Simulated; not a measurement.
**Te4Rh3: one candidate structure**

Where does Te4Rh3 go from the start given, structure listed in a database for this formula (C2/m, No. 12)?

Method: DFT PBE, scalar-relativistic, plane waves, PAW.

### Step 1. The system as given

The structure is monoclinic, space group C2/m (No. 12). The conventional cell has a = 13.015 Å, b = 3.984 Å, c = 6.850 Å, α = 90.00°, β = 119.02°, γ = 90.00°. Te (site symmetry m) has 4 Rh at 2.61 to 2.72 Å as nearest neighbours. Te (site symmetry m) is surrounded by 5 Rh at 2.69 to 2.78 Å. Rh (site symmetry m) has 6 Te at 2.61 to 2.78 Å as nearest neighbours. Around Rh (site symmetry 2/m) lie 6 Te at 2.70 to 2.72 Å and 2 Rh at 3.03 Å.

Structure file:

```cif
data_structure
_symmetry_space_group_name_H-M 'C2/m'
_symmetry_Int_Tables_number 12
_cell_length_a 13.0145
_cell_length_b 3.9836
_cell_length_c 6.8501
_cell_angle_alpha 90.000
_cell_angle_beta 119.018
_cell_angle_gamma 90.000
_cell_volume 310.56
loop_
_atom_site_label
_atom_site_type_symbol
_atom_site_symmetry_multiplicity
_atom_site_Wyckoff_symbol
_atom_site_fract_x
_atom_site_fract_y
_atom_site_fract_z
_atom_site_occupancy
Te1 Te 4 i 0.62113 0.50000 0.45364 1
Te2 Te 4 i 0.86557 0.50000 0.01930 1
Rh1 Rh 4 i 0.76525 0.50000 0.28208 1
Rh2 Rh 2 a 0.00000 0.00000 0.00000 1
```

(A quick probe on a coarse mesh, which set the mesh and smearing, is not shown.)

### Step 3. Full relaxation

Contents of input.yaml:

```yaml
crystal:
  lattice:
    - [6.5072650908, -1.99182354, 0.0]
    - [6.5072650908, 1.99182354, 0.0]
    - [-3.3229423638, 0.0, 5.9901938556]
  atoms:
    - { symbol: Te, position: [0.12112805, 0.12112805, 0.45364147] }
    - { symbol: Te, position: [0.87887195, 0.87887195, 0.54635853] }
    - { symbol: Te, position: [0.36556714, 0.36556714, 0.01929737] }
    - { symbol: Te, position: [0.63443286, 0.63443286, 0.98070263] }
    - { symbol: Rh, position: [0.26524592, 0.26524592, 0.28208001] }
    - { symbol: Rh, position: [0.73475408, 0.73475408, 0.71791999] }
    - { symbol: Rh, position: [0.0, 0.0, 0.0] }
basis:
  ecutwfc: 420
kpoints:
  mp_grid: { grid: [10, 10, 6] }
hamiltonian:
  xc: pbe
scf:
  occupations: { method: gaussian, width: 0.1 }
output:
  forces: true
  stress: true
  eigenvalues: true
relax:
  adjacent_minimum: "off"
  f_tol: 0.01
  max_steps: 80
  cell: { stress_tol: 0.05 }
```

Command:

```console
$ dft run input.yaml --threads 4 --pin off --max-ram 10240MiB --backend cpu --events-out ev --progress --plain --runs-dir out
```

What does the calculation give?

The runs gave:

Formation energies count from the elements, computed with the same settings in runs not shown here.

```
                          quantity                                                                        value
               cell (conventional)  a = 12.960 Å, b = 4.035 Å, c = 6.923 Å, α = 90.00°, β = 119.53°, γ = 90.00°
                       space group                                                                C2/m (No. 12)
                            volume                                                                22.50 Å³/atom
                   gap on the mesh                                                                 none (metal)
formation energy from the elements                                                               -0.367 eV/atom
```

What this shows: The space group stayed C2/m, and from the first guess the volume went from 22.18 to 22.50 Å³/atom. With -0.37 eV/atom it lies under the elements, which doesn't yet make it stable against other compounds of them. Spin-orbit coupling is left out for Te.

Wall-clock times with 7 atoms in the input: PBE single point, 3.5 s; PBE cell relaxation, 1.7 min. They ran on 4 threads of Intel Xeon 6975P-C (Granite Rapids). Each time covers all that its run computed. The hosts were shared, and the program was a development build.
